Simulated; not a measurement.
# Y2Si2MoP: a short molecular-dynamics run, part 2 of 2

What does Y2Si2MoP do over 60 steps of 1 fs under a Langevin thermostat at 2000 K? The cell is an element-swapped structure of 12 atoms, taken as it stands, without a relaxation.

DFT LDA, plane waves, PAW, scalar-relativistic, no spin polarisation. The steps go on from the part before.

## (4) What the atoms did

The trajectory, every 4 steps (energies from step 0); msd is the mean square displacement from the start, the centre of mass held:

| time (fs) | T (K) | potential energy change (meV/atom) | msd P (Å²) | msd Y (Å²) | msd Si (Å²) | msd Mo (Å²) |
| --- | --- | --- | --- | --- | --- | --- |
| 0.0 | 1833 | 0.0 | 0.000 | 0.000 | 0.000 | 0.000 |
| 4.0 | 1671 | 7.4 | 0.003 | 0.001 | 0.003 | 0.000 |
| 8.0 | 1600 | 28.8 | 0.010 | 0.003 | 0.011 | 0.001 |
| 12.0 | 1276 | 53.8 | 0.018 | 0.007 | 0.023 | 0.001 |
| 16.0 | 838 | 75.4 | 0.026 | 0.012 | 0.035 | 0.003 |
| 20.0 | 647 | 93.3 | 0.033 | 0.016 | 0.045 | 0.004 |
| 24.0 | 708 | 105.2 | 0.040 | 0.021 | 0.051 | 0.007 |
| 28.0 | 866 | 111.7 | 0.045 | 0.027 | 0.055 | 0.011 |
| 32.0 | 1107 | 112.6 | 0.047 | 0.033 | 0.055 | 0.016 |
| 36.0 | 927 | 111.1 | 0.049 | 0.039 | 0.052 | 0.023 |
| 40.0 | 1001 | 108.7 | 0.053 | 0.044 | 0.047 | 0.029 |
| 44.0 | 924 | 103.5 | 0.060 | 0.048 | 0.041 | 0.034 |
| 48.0 | 976 | 93.4 | 0.068 | 0.051 | 0.034 | 0.038 |
| 52.0 | 1196 | 79.6 | 0.072 | 0.053 | 0.030 | 0.042 |
| 56.0 | 1308 | 75.9 | 0.079 | 0.055 | 0.027 | 0.047 |
| 60.0 | 1402 | 84.5 | 0.085 | 0.057 | 0.027 | 0.051 |

time (fs), T (K) and a bar:
```
      0.0       1833 #############################
      3.0       1874 ##############################
      5.0       1597 #######################
      8.0       1600 #######################
     10.0       1400 ##################
     13.0       1128 ###########
     16.0        838 ####
     18.0        695 
     21.0        701 
     23.0        696 
     26.0        739 #
     29.0        900 #####
     31.0       1031 #########
     34.0        966 #######
     37.0        953 #######
     39.0       1038 #########
     42.0        887 #####
     44.0        924 ######
     47.0        883 #####
     50.0       1030 #########
     52.0       1196 #############
     55.0       1308 ################
     57.0       1293 ###############
     60.0       1402 ##################
```

## (5) Frames from the trajectory

Extended XYZ, with forces in eV/Å:

```xyz
12
Lattice="7.119 0.000 0.000 0.000 7.119 0.000 0.000 0.000 4.296" Properties=species:S:1:pos:R:3:forces:R:3 pbc="T T T" time_fs=8.0 T=1600 dE=0.3460
Y     1.260    4.797    2.082   -0.178   -0.822    0.661
Y     2.280    1.238    2.124    0.392   -0.415    0.464
Y     5.920    2.315    2.188    0.418    0.206   -0.010
Y     4.844    5.887    2.131   -2.194   -0.039    0.360
Mo   -0.010   -0.019    0.016    0.034    0.217   -1.564
Mo    3.555    3.580    0.010    0.047   -0.101   -0.437
Si    4.455    0.834    0.035   -0.100    0.504   -0.204
Si    6.112    4.519    0.035    0.818   -0.712   -0.290
Si    2.589    6.315    0.011    0.464   -0.550   -0.287
Si    0.926    2.699    0.078   -0.438    0.001   -0.661
P    -0.051   -0.126    2.127    0.839    1.432    1.568
P     3.590    3.521    2.149   -0.101    0.280    0.399
12
Lattice="7.119 0.000 0.000 0.000 7.119 0.000 0.000 0.000 4.296" Properties=species:S:1:pos:R:3:forces:R:3 pbc="T T T" time_fs=15.0 T=976 dE=0.8443
Y     1.272    4.771    2.041   -0.007   -0.678    1.139
Y     2.259    1.214    2.114    0.448   -0.151    0.785
Y     5.976    2.313    2.232    0.098    0.073   -0.121
Y     4.852    5.900    2.120   -3.122   -0.362    0.641
Mo   -0.026   -0.041    0.015    0.034    0.388   -0.991
Mo    3.549    3.599    0.014    0.133   -0.252   -0.732
Si    4.475    0.804    0.064   -0.228    0.774   -0.350
Si    6.037    4.551    0.048    1.218   -0.939   -0.397
Si    2.535    6.374    0.034    0.803   -0.968   -0.570
Si    0.947    2.738    0.135   -0.585   -0.295   -1.172
P    -0.069   -0.199    2.139    1.319    2.039    1.076
P     3.613    3.483    2.147   -0.112    0.371    0.693
12
Lattice="7.119 0.000 0.000 0.000 7.119 0.000 0.000 0.000 4.296" Properties=species:S:1:pos:R:3:forces:R:3 pbc="T T T" time_fs=22.0 T=704 dE=1.1998
Y     1.283    4.749    2.017    0.123   -0.465    1.423
Y     2.248    1.195    2.123    0.417    0.086    0.834
Y     6.029    2.311    2.263   -0.321   -0.046   -0.239
Y     4.844    5.908    2.120   -3.476   -0.575    0.717
Mo   -0.047   -0.072    0.007    0.068    0.544   -0.191
Mo    3.540    3.617    0.014    0.260   -0.384   -0.662
Si    4.474    0.777    0.085   -0.146    1.023   -0.441
Si    6.004    4.570    0.044    1.330   -1.039   -0.362
Si    2.514    6.416    0.045    0.859   -1.350   -0.666
Si    0.957    2.767    0.160   -0.602   -0.545   -1.428
P    -0.072   -0.250    2.150    1.483    2.348    0.384
P     3.623    3.449    2.149    0.005    0.403    0.631
12
Lattice="7.119 0.000 0.000 0.000 7.119 0.000 0.000 0.000 4.296" Properties=species:S:1:pos:R:3:forces:R:3 pbc="T T T" time_fs=30.0 T=923 dE=1.3546
Y     1.303    4.731    2.007    0.176   -0.485    1.608
Y     2.236    1.163    2.130    0.535    0.618    0.802
Y     6.097    2.305    2.294   -0.943   -0.105   -0.425
Y     4.809    5.908    2.110   -2.835   -0.479    0.832
Mo   -0.074   -0.095    0.000    0.126    0.651    0.365
Mo    3.526    3.657    0.007    0.396   -0.534   -0.005
Si    4.463    0.754    0.105   -0.035    1.174   -0.588
Si    6.031    4.596    0.028    1.071   -1.138   -0.294
Si    2.487    6.423    0.063    1.029   -1.507   -0.843
Si    0.958    2.810    0.147   -0.444   -0.771   -1.377
P    -0.038   -0.292    2.155    0.707    2.419   -0.053
P     3.631    3.428    2.159    0.217    0.158   -0.021
12
Lattice="7.119 0.000 0.000 0.000 7.119 0.000 0.000 0.000 4.296" Properties=species:S:1:pos:R:3:forces:R:3 pbc="T T T" time_fs=38.0 T=951 dE=1.3146
Y     1.325    4.706    2.028   -0.034   -0.363    1.317
Y     2.239    1.134    2.120    0.699    1.042    0.713
Y     6.153    2.297    2.337   -1.478   -0.092   -0.753
Y     4.756    5.895    2.117   -1.594   -0.059    0.644
Mo   -0.112   -0.106    0.002    0.371    0.719    2.441
Mo    3.516    3.706   -0.013    0.434   -0.732   -0.450
Si    4.470    0.761    0.109    0.052    1.056   -0.538
Si    6.066    4.616    0.004    0.784   -1.157   -0.089
Si    2.509    6.397    0.047    0.854   -1.468   -0.739
Si    0.964    2.826    0.109   -0.260   -0.722   -0.971
P     0.013   -0.305    2.209   -0.247    2.038   -2.125
P     3.637    3.423    2.124    0.418   -0.261    0.551
12
Lattice="7.119 0.000 0.000 0.000 7.119 0.000 0.000 0.000 4.296" Properties=species:S:1:pos:R:3:forces:R:3 pbc="T T T" time_fs=45.0 T=908 dE=1.2141
Y     1.346    4.689    2.054   -0.039   -0.410    0.783
Y     2.253    1.121    2.103    0.687    1.084    0.475
Y     6.185    2.286    2.349   -1.693   -0.094   -0.994
Y     4.707    5.884    2.129   -0.574    0.160    0.256
Mo   -0.139   -0.108    0.011    0.538    0.640    3.359
Mo    3.521    3.721   -0.041    0.379   -0.871   -0.888
Si    4.481    0.785    0.094    0.091    0.790   -0.381
Si    6.103    4.600   -0.029    0.543   -0.915    0.180
Si    2.549    6.358   -0.012    0.601   -1.246   -0.287
Si    0.966    2.838    0.059   -0.063   -0.667   -0.441
P     0.060   -0.309    2.246   -0.846    1.739   -3.152
P     3.666    3.384    2.080    0.375   -0.211    1.088
12
Lattice="7.119 0.000 0.000 0.000 7.119 0.000 0.000 0.000 4.296" Properties=species:S:1:pos:R:3:forces:R:3 pbc="T T T" time_fs=52.0 T=1196 dE=0.9549
Y     1.365    4.686    2.079   -0.088   -0.416    0.150
Y     2.266    1.112    2.093    0.512    1.070    0.204
Y     6.196    2.276    2.338   -1.609   -0.032   -1.154
Y     4.659    5.886    2.137    0.178    0.173   -0.137
Mo   -0.165   -0.085    0.044    0.791    0.311    1.805
Mo    3.525    3.734   -0.065    0.307   -1.100   -0.070
Si    4.474    0.827    0.048    0.094    0.463   -0.103
Si    6.141    4.559   -0.059    0.349   -0.404    0.388
Si    2.578    6.311   -0.077    0.387   -0.883    0.279
Si    0.977    2.853   -0.010    0.064   -0.708    0.222
P     0.063   -0.298    2.243   -1.032    1.418   -1.842
P     3.717    3.339    2.077    0.047    0.107    0.258
12
Lattice="7.119 0.000 0.000 0.000 7.119 0.000 0.000 0.000 4.296" Properties=species:S:1:pos:R:3:forces:R:3 pbc="T T T" time_fs=60.0 T=1402 dE=1.0143
Y     1.380    4.693    2.103   -0.261   -0.250   -0.502
Y     2.274    1.137    2.108    0.264    0.703   -0.118
Y     6.198    2.255    2.315   -1.329    0.231   -1.161
Y     4.597    5.896    2.158    1.037    0.102   -0.701
Mo   -0.194   -0.050    0.093    0.959   -0.008   -1.698
Mo    3.526    3.743   -0.086    0.184   -1.290    1.539
Si    4.445    0.883   -0.002    0.167    0.089    0.203
Si    6.191    4.502   -0.091    0.070    0.256    0.591
Si    2.615    6.242   -0.164    0.021   -0.262    1.194
Si    0.985    2.864   -0.055    0.173   -0.830    0.667
P     0.032   -0.254    2.199   -0.777    0.637    1.387
P     3.797    3.287    2.108   -0.508    0.623   -1.401
```

## (6) Outcome

The summary covers parts 1 to 2.

| quantity | value |
| --- | --- |
| length | 60 steps of 1 fs |
| temperature, first and last step | 1833 and 1402 K |
| temperature, second half | mean 1069 K, from 883 to 1526 K |
| potential energy, second half | +97 meV/atom from the start |
| mean square displacement, second half | P 0.063, Y 0.047, Si 0.040, Mo 0.034 Å² |

**Reading.** Against a set 2000 K the second half averages 1069 K, going from 923 to 1402 K over that half; 97 meV/atom has gone into potential energy, and a thermostat that acts over some 100 fs has not made it up in 60 fs. Averages from a run of 60 fs with 12 atoms are rough.

The run behind this (12 atoms in its input) took 3.8 min (wall time) on 2 threads of Arm Neoverse V1, with a peak memory of 0.56 GiB. The command was `dft run input.yaml --threads 2 --pin off --max-ram 2560MiB --backend cpu --events-out ev --progress --plain --runs-dir out`. The host was shared, so the time is rough. The program was a development build.
